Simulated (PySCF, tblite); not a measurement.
**C₅H₁₂AsNSi: geometry, infrared bands and NMR shifts**

Wanted: the infrared bands and NMR shifts of C₅H₁₂AsNSi (`N[C@@H]1C=C[C@@H]([SiH2][AsH2])C1`), by calculation.

Computed with tblite 0.8.0 and PySCF 2.14.0, with density-fitted response routines of our own, on a single molecule in the gas phase. Atoms count from 0, in the outputs and in this text.

### Step 1. Starting geometry

20 atoms, charge 0, multiplicity 1; geometry from: force field or distance geometry start.

Bonds of the start (Å): N0–C1 1.44, C1–C2 1.48, C2–C3 1.32, C3–C4 1.52, C4–Si5 1.84, Si5–As6 2.32, C4–C7 1.53, C7–C1 1.51, N0–H8 1.03, N0–H9 1.05, C1–H10 1.12, C2–H11 1.11, C3–H12 1.06, C4–H13 1.12, Si5–H14 1.48, Si5–H15 1.49, As6–H16 1.57, As6–H17 1.57, C7–H18 1.11, C7–H19 1.11.

### Step 2. Geometry optimisation with GFN2-xTB

What the job is given:

```
{"job": {"kind": "relax", "xc": "GFN2-xTB", "basis": "xTB"}, "charge": 0, "multiplicity": 1}
N     -2.446000     1.065400     0.779900
C     -1.177700     0.618000     0.277100
C     -1.214800     0.214300    -1.142500
C     -0.453200    -0.830300    -1.391400
C      0.188000    -1.236100    -0.076700
Si     1.850700    -0.491000     0.181400
As     2.663400     0.693200    -1.644100
C     -0.762500    -0.653100     0.969700
H     -2.552700     2.084800     0.860000
H     -3.276300     0.584800     0.353700
H     -0.434400     1.435200     0.446100
H     -1.814100     0.706100    -1.930300
H     -0.317800    -1.320100    -2.325800
H      0.206800    -2.346800     0.040100
H      1.902900     0.395200     1.368500
H      2.792600    -1.606700     0.495400
H      2.494200     2.231000    -1.359600
H      4.178400     0.321400    -1.801500
H     -1.592600    -1.374700     1.138700
H     -0.240000    -0.479900     1.939100
```

Launch:

```
$ OMP_NUM_THREADS=1 python probes_run.py task.json out
```

One launch serves the whole session: the jobs run in the order shown.

The log of the run:

```text
step      E/eV     max force
  0    -646.70646    2.688
  1    -647.05715    1.661
  2    -647.24437    1.255
  3    -647.47370    0.942
  4    -647.57695    1.049
  5    -647.63791    0.785
  6    -647.68779    0.448
  7    -647.71566    0.468
  8    -647.73476    0.317
  9    -647.74627    0.220
 10    -647.75256    0.184
 11    -647.75814    0.179
 12    -647.76296    0.181
 13    -647.76805    0.223
 14    -647.77421    0.230
 15    -647.78151    0.233
 16    -647.78767    0.200
 17    -647.79134    0.101
 18    -647.79337    0.097
 19    -647.79495    0.095
 20    -647.79657    0.094
 21    -647.79840    0.107
 22    -647.80060    0.125
 23    -647.80338    0.174
 24    -647.80684    0.163
 25    -647.81095    0.173
 26    -647.81582    0.203
 27    -647.82127    0.194
 28    -647.82623    0.168
 29    -647.82994    0.151
 30    -647.83265    0.121
 31    -647.83329    0.279
 32    -647.83649    0.117
 33    -647.83832    0.097
 34    -647.84116    0.082
 35    -647.84246    0.093
 36    -647.84373    0.093
 37    -647.84489    0.067
 38    -647.84569    0.061
 39    -647.84626    0.058
 40    -647.84682    0.056
 41    -647.84734    0.057
 42    -647.84796    0.058
 43    -647.84876    0.074
 44    -647.84973    0.074
 45    -647.85067    0.079
 46    -647.85144    0.062
 47    -647.85208    0.068
 48    -647.85276    0.074
 49    -647.85360    0.088
 50    -647.85470    0.109
 51    -647.85609    0.102
 52    -647.85774    0.095
 53    -647.85942    0.088
 54    -647.86096    0.108
 55    -647.86234    0.091
 56    -647.86365    0.077
 57    -647.86475    0.081
 58    -647.86632    0.106
 59    -647.86839    0.107
 60    -647.87096    0.123
 61    -647.87326    0.097
 62    -647.87459    0.064
 63    -647.87465    0.103
 64    -647.87566    0.058
 65    -647.87620    0.056
 66    -647.87773    0.051
 67    -647.87832    0.056
 68    -647.87872    0.040
 69    -647.87908    0.048
 70    -647.87947    0.049
 71    -647.87979    0.042
 72    -647.88009    0.034
 73    -647.88029    0.030
 74    -647.88048    0.033
 75    -647.88072    0.046
 76    -647.88102    0.048
 77    -647.88135    0.045
 78    -647.88169    0.043
 79    -647.88206    0.042
 80    -647.88245    0.046
 81    -647.88283    0.039
 82    -647.88318    0.043
 83    -647.88357    0.043
 84    -647.88406    0.061
 85    -647.88462    0.069
 86    -647.88512    0.049
 87    -647.88552    0.040
 88    -647.88589    0.042
 89    -647.88641    0.066
 90    -647.88713    0.098
 91    -647.88794    0.078
 92    -647.88867    0.057
 93    -647.88924    0.056
 94    -647.88976    0.062
 95    -647.89027    0.063
 96    -647.89077    0.050
 97    -647.89119    0.043
 98    -647.89160    0.042
 99    -647.89212    0.061
100    -647.89289    0.075
101    -647.89395    0.072
102    -647.89521    0.091
103    -647.89644    0.081
104    -647.89762    0.085
105    -647.89895    0.100
106    -647.90048    0.082
107    -647.90195    0.090
108    -647.90330    0.067
109    -647.90407    0.058
110    -647.90470    0.051
111    -647.90544    0.056
112    -647.90612    0.064
113    -647.90664    0.063
114    -647.90712    0.063
115    -647.90776    0.056
116    -647.90860    0.065
117    -647.90939    0.076
118    -647.91048    0.078
119    -647.91191    0.092
120    -647.91366    0.089
121    -647.91510    0.082
122    -647.91595    0.092
123    -647.91658    0.073
124    -647.91722    0.052
125    -647.91798    0.050
126    -647.91843    0.049
127    -647.91902    0.047
128    -647.91967    0.050
129    -647.92028    0.053
130    -647.92105    0.051
131    -647.92186    0.060
132    -647.92262    0.064
133    -647.92317    0.080
134    -647.92375    0.069
135    -647.92425    0.057
136    -647.92505    0.055
137    -647.92571    0.069
138    -647.92665    0.065
139    -647.92742    0.075
140    -647.92809    0.061
141    -647.92870    0.072
142    -647.92918    0.083
143    -647.92990    0.060
144    -647.93071    0.053
145    -647.93180    0.061
146    -647.93301    0.064
147    -647.93397    0.074
148    -647.93466    0.057
149    -647.93529    0.068
150    -647.93606    0.070
151    -647.93711    0.071
152    -647.93871    0.079
153    -647.93987    0.077
154    -647.94127    0.090
155    -647.94291    0.070
156    -647.94445    0.071
157    -647.94568    0.089
158    -647.94701    0.084
159    -647.94821    0.086
160    -647.94930    0.070
161    -647.95014    0.077
162    -647.95086    0.098
163    -647.95164    0.089
164    -647.95238    0.076
165    -647.95323    0.064
166    -647.95402    0.065
167    -647.95487    0.059
168    -647.95587    0.064
169    -647.95679    0.064
170    -647.95757    0.060
171    -647.95820    0.062
172    -647.95880    0.045
173    -647.95935    0.047
174    -647.95972    0.037
175    -647.95993    0.029
176    -647.96008    0.025
177    -647.96022    0.022
178    -647.96032    0.017
179    -647.96037    0.011
180    -647.96040    0.012
181    -647.96042    0.012
182    -647.96045    0.013
183    -647.96047    0.009
```

Along the way: (not every step is listed)

```csv
step,energy from step 0 (eV),largest force (eV/Å)
0,0.0000,2.6877
1,-0.3507,1.6607
2,-0.5379,1.2553
3,-0.7672,0.9422
4,-0.8705,1.0487
5,-0.9315,0.7853
6,-0.9813,0.4478
7,-1.0092,0.4685
8,-1.0283,0.3175
25,-1.1045,0.1731
42,-1.1415,0.0575
59,-1.1619,0.1067
76,-1.1746,0.0482
93,-1.1828,0.0559
110,-1.1982,0.0507
127,-1.2126,0.0475
144,-1.2242,0.0526
161,-1.2437,0.0765
178,-1.2539,0.0171
179,-1.2539,0.0114
180,-1.2539,0.0122
181,-1.2540,0.0124
182,-1.2540,0.0127
183,-1.2540,0.0095
```

Close pairs (by a distance rule), those that changed most:

```csv
bond,before (Å),after (Å),change (Å)
C4–Si5,1.840,1.920,+0.080
As6–H16,1.573,1.500,-0.073
As6–H17,1.568,1.501,-0.067
C1–C2,1.476,1.512,+0.036
C1–C7,1.506,1.541,+0.035
N0–H9,1.050,1.016,-0.034
C3–C4,1.518,1.489,-0.029
C2–H11,1.105,1.078,-0.027
```

The next job starts from the end point, and lists it.

### Step 3. Infrared spectrum with GFN2-xTB

What the job is given:

```
{"job": {"kind": "ir", "xc": "GFN2-xTB", "basis": "xTB"}, "charge": 0, "multiplicity": 1}
N     -2.467809     1.229243     0.517129
C     -1.176940     0.785976     0.014799
C     -1.202444     0.026289    -1.292084
C     -0.506565    -1.098536    -1.219759
C      0.177706    -1.258190     0.092948
Si     2.041133    -0.858070    -0.141650
As     2.169365     1.280186    -1.035350
C     -0.519923    -0.217294     0.981776
H     -2.874033     1.918019    -0.106821
H     -3.106527     0.441301     0.569261
H     -0.557396     1.694655    -0.091254
H     -1.764721     0.384692    -2.138943
H     -0.383684    -1.821724    -2.010116
H      0.063127    -2.269654     0.485961
H      2.697861    -1.080341     1.159527
H      2.594682    -1.867344    -1.062916
H      2.290026     1.915664     0.317804
H      3.667156     1.217010    -1.113046
H     -1.306712    -0.688810     1.574719
H      0.160548     0.277605     1.675583
```

The log of the run:

```text
mode    cm-1     km/mol
  1      46.3      0.58
  2      68.5      0.25
  3      83.6      0.55
  4     136.1      0.49
  5     157.2      1.18
  6     221.7      1.30
  7     267.1     36.78
  8     330.5     15.06
  9     366.6      4.97
 10     396.4      9.83
 11     405.3     28.85
 12     498.3      2.80
 13     578.7     10.68
 14     608.8     99.69
 15     631.7     39.70
 16     646.1     49.89
 17     670.2      5.48
 18     719.7    302.21
 19     754.2     12.51
 20     783.8     12.20
 21     796.9    247.28
 22     867.9      1.74
 23     895.8     27.08
 24     937.0    121.58
 25     941.2     25.79
 26     996.7     26.35
 27    1014.4    156.88
 28    1054.0      7.93
 29    1071.9     19.05
 30    1088.7      8.52
 31    1103.6      4.85
 32    1147.4     20.35
 33    1167.5     32.35
 34    1196.5     17.98
 35    1243.5      8.35
 36    1251.6     10.51
 37    1271.1      6.41
 38    1304.6      9.53
 39    1338.2      7.72
 40    1491.7      6.02
 41    1563.2     34.58
 42    1672.9     11.99
 43    1918.8    773.00
 44    1924.9    445.28
 45    2152.1    483.39
 46    2161.3    231.88
 47    2795.5     95.92
 48    2949.2     35.24
 49    2964.4     64.90
 50    2981.7     35.52
 51    3084.4     27.15
 52    3102.7     57.28
 53    3377.7     11.21
 54    3414.2      7.59
```

Which atoms move in the most intense modes:

```csv
cm⁻¹,km/mol,atoms
720,302.2,"H15 19 %, C4 18 %, Si5 18 %, H14 12 %"
797,247.3,"H15 47 %, H14 46 %"
937,121.6,"H9 22 %, H8 21 %, C7 15 %, N0 12 %"
1014,156.9,"H16 49 %, H17 49 %"
1919,773.0,"H17 76 %, H16 23 %"
1925,445.3,"H16 76 %, H17 23 %"
2152,483.4,"H14 63 %, H15 33 %"
2161,231.9,"H15 64 %, H14 34 %"
```

### Step 4. Nuclear shieldings: PBE0/pcSseg-1

The job, as its differences from that of step 3:

```diff
@@ -1,2 +1,2 @@
-{"job": {"kind": "ir", "xc": "GFN2-xTB", "basis": "xTB"}, "charge": 0, "multiplicity": 1}
+{"job": {"kind": "nmr", "xc": "PBE0", "basis": "pcSseg-1"}, "charge": 0, "multiplicity": 1}
 N     -2.467809     1.229243     0.517129
```

With the program's defaults for keys left out, this is: GIAO PBE0/pcSseg-1 NMR shielding, non-relativistic, gas phase.

The log of the run:

```text
coarse grid: 74432 points
cycle   1  E = -2776.8148068412  dE =  1.160e-01  |g| = 7.932e-01  |ddm| = 4.126e+00
cycle   2  E = -2776.8043361351  dE =  1.047e-02  |g| = 6.749e-01  |ddm| = 1.008e+00
cycle   3  E = -2776.8746123392  dE = -7.028e-02  |g| = 1.305e-01  |ddm| = 6.731e-01
cycle   4  E = -2776.8784809300  dE = -3.869e-03  |g| = 3.245e-02  |ddm| = 1.530e-01
cycle   5  E = -2776.8786620600  dE = -1.811e-04  |g| = 7.030e-03  |ddm| = 3.332e-02
cycle   6  E = -2776.8786726499  dE = -1.059e-05  |g| = 2.068e-03  |ddm| = 9.489e-03
cycle   7  E = -2776.8786734685  dE = -8.185e-07  |g| = 9.313e-04  |ddm| = 2.701e-03
final grid: 156496 points
cycle   8  E = -2776.8787579264  dE =  3.603e-07  |g| = 1.646e-03  |ddm| = 3.914e-03
cycle   9  E = -2776.8787563458  dE =  1.581e-06  |g| = 2.971e-03  |ddm| = 4.313e-03
cycle  10  E = -2776.8787586174  dE = -2.272e-06  |g| = 1.044e-04  |ddm| = 2.770e-03
cycle  11  E = -2776.8787586195  dE = -2.115e-09  |g| = 1.240e-05  |ddm| = 1.097e-04
cycle  12  E = -2776.8787586195  dE = -3.092e-11  |g| = 5.784e-06  |ddm| = 1.756e-05
converged SCF energy = -2776.8787586195

GIAO shielding tensors (ppm)
atom      isotropic    diamagn.    paramagn.     s11        s22        s33       span
  0 N      211.174     312.855    -101.681    169.014    220.366    244.142     75.128
  1 C      122.142     245.191    -123.049     95.702    128.207    142.517     46.815
  2 C       42.268     255.423    -213.155    -61.770     61.020    127.555    189.326
  3 C       47.043     256.206    -209.163    -57.471     54.811    143.788    201.259
  4 C      152.399     251.185     -98.786    135.532    149.923    171.741     36.208
  5 Si     388.529     879.623    -491.093    332.598    395.530    437.460    104.862
  6 As    2054.224    2877.631    -823.407   1920.982   2009.816   2231.873    310.892
  7 C      146.963     245.288     -98.326    114.998    156.036    169.854     54.856
  8 H       30.586      30.018       0.568     23.229     27.617     40.911     17.682
  9 H       31.470      31.285       0.185     25.123     29.966     39.320     14.198
 10 H       27.739      31.311      -3.572     22.035     28.525     32.658     10.623
 11 H       25.942      32.900      -6.958     24.695     26.169     26.961      2.266
 12 H       25.868      32.271      -6.403     24.017     26.324     27.263      3.246
 13 H       29.237      31.497      -2.260     24.862     26.622     36.228     11.366
 14 H       26.942      28.821      -1.879     22.678     24.762     33.386     10.707
 15 H       27.474      29.037      -1.563     22.934     25.551     33.938     11.004
 16 H       30.099      29.707       0.392     22.096     25.519     42.683     20.587
 17 H       30.314      28.210       2.104     22.295     23.972     44.673     22.378
 18 H       30.041      31.781      -1.741     24.422     29.414     36.287     11.865
 19 H       29.457      31.360      -1.903     25.785     29.502     33.085      7.300
```

Wall time 98 s (1 thread of Arm Neoverse N1, shared host); peak memory 0.96 GiB.

Shifts follow as δ = σ(reference) − σ, with reference shieldings (ppm) from runs at the same level and on the same kind of geometry: 1H TMS 31.72, 13C TMS 186.9, 29Si TMS 349.2, 15N NH3 267.7, 75As AsH3 1989. The references are single molecules in the gas phase, so shifts against H2O, NH3, PH3, H3PO4 or CFCl3 are not on the usual liquid scales and can be off by tens of ppm. Shifts against hydride references such as AlH4− lie on their own scale. Atoms listed in one row are averaged.

```csv
atoms,environment,σ (ppm),δ (ppm)
C2,alkene CH,42.3,144.7
C3,alkene CH,47.0,139.9
C1,allylic sp3 CH bonded to N,122.1,64.8
C7,sp3 CH2 in a ring,147.0,40.0
C4,allylic sp3 CH bonded to Si,152.4,34.5
H12,hydrogen on an alkene CH,25.87,5.85
H11,hydrogen on an alkene CH,25.94,5.78
H14,"hydrogen on a silicon bonded to C, As",26.94,4.77
H15,"hydrogen on a silicon bonded to C, As",27.47,4.24
H10,hydrogen on an allylic sp3 CH bonded to N,27.74,3.98
H13,hydrogen on an allylic sp3 CH bonded to Si,29.24,2.48
H19,hydrogen on an sp3 CH2 in a ring,29.46,2.26
H18,hydrogen on an sp3 CH2 in a ring,30.04,1.68
"H16, H17",hydrogen on an arsenic bonded to Si,30.21,1.51
"H8, H9",hydrogen on an amine nitrogen,31.03,0.69
N0,amine nitrogen,211.2,56.6
Si5,"silicon bonded to C, As, 2 H",388.5,-39.4
As6,"arsenic bonded to Si, 2 H",2054,-66
```

The run also stored atomic charges by several schemes (e):

```csv
atoms,Mulliken,IAO,Hirshfeld,ESP fit
N0,-0.41,-0.57,-0.24,-1.08
C1,-0.11,0.00,0.01,0.55
C2,-0.07,-0.20,-0.07,-0.60
C3,-0.10,-0.16,-0.06,0.01
C4,-0.49,-0.37,-0.11,-0.12
Si5,0.57,0.53,0.26,0.31
As6,-0.36,-0.04,0.05,-0.21
C7,-0.11,-0.26,-0.07,-0.26
```

Mayer bond orders: N0–C1 1.02, C1–C2 1.00, C2–C3 1.83, C3–C4 1.02, C4–Si5 0.85, Si5–As6 0.94, C4–C7 1.00, C7–C1 0.99.

Ring of atoms C1, C2, C3, C4, C7: NICS(0) -3.4, NICS(1) -3.8, NICS(1)zz -7.5 ppm (means of both faces).

The two faces differ (NICS(1)zz -10.8 and -4.1 ppm).

### Step 5. Results

```
                                                              quantity                                                           value
                             strongest single infrared mode (GFN2-xTB)                                           1919 cm⁻¹, 773 km/mol
                                          zero-point energy (GFN2-xTB)                                                   95.2 kcal/mol
                                13C shifts against TMS (PBE0/pcSseg-1)                              144.7, 139.9, 64.8, 40.0, 34.5 ppm
1H shifts against TMS (PBE0/pcSseg-1, means over atoms taken as alike)  5.85, 5.78, 4.77, 4.24, 3.98, 2.48, 2.26, 1.68, 1.51, 0.69 ppm
                                15N shifts against NH3 (PBE0/pcSseg-1)                                                        56.6 ppm
                               29Si shifts against TMS (PBE0/pcSseg-1)                                                       -39.4 ppm
                              75As shifts against AsH3 (PBE0/pcSseg-1)                                                         -66 ppm
```

**Reading.** Relaxing lowered the energy by 1.254 eV in 183 steps; the close pair that moved most is C4–Si5, from 1.840 to 1.920 Å. All 54 modes are real, so the xTB geometry is a minimum. The strongest single mode, at 1919 cm⁻¹, moves mainly H17. Unscaled tight-binding wavenumbers are off by several per cent, some by more. Its intensities can rank the bands wrongly. At PBE0/pcSseg-1: The widest tensor belongs to As6: span 311 ppm, with a paramagnetic part of -823 ppm. Spin-orbit coupling is left out, which matters for shieldings and couplings at and beside the heavy atoms.
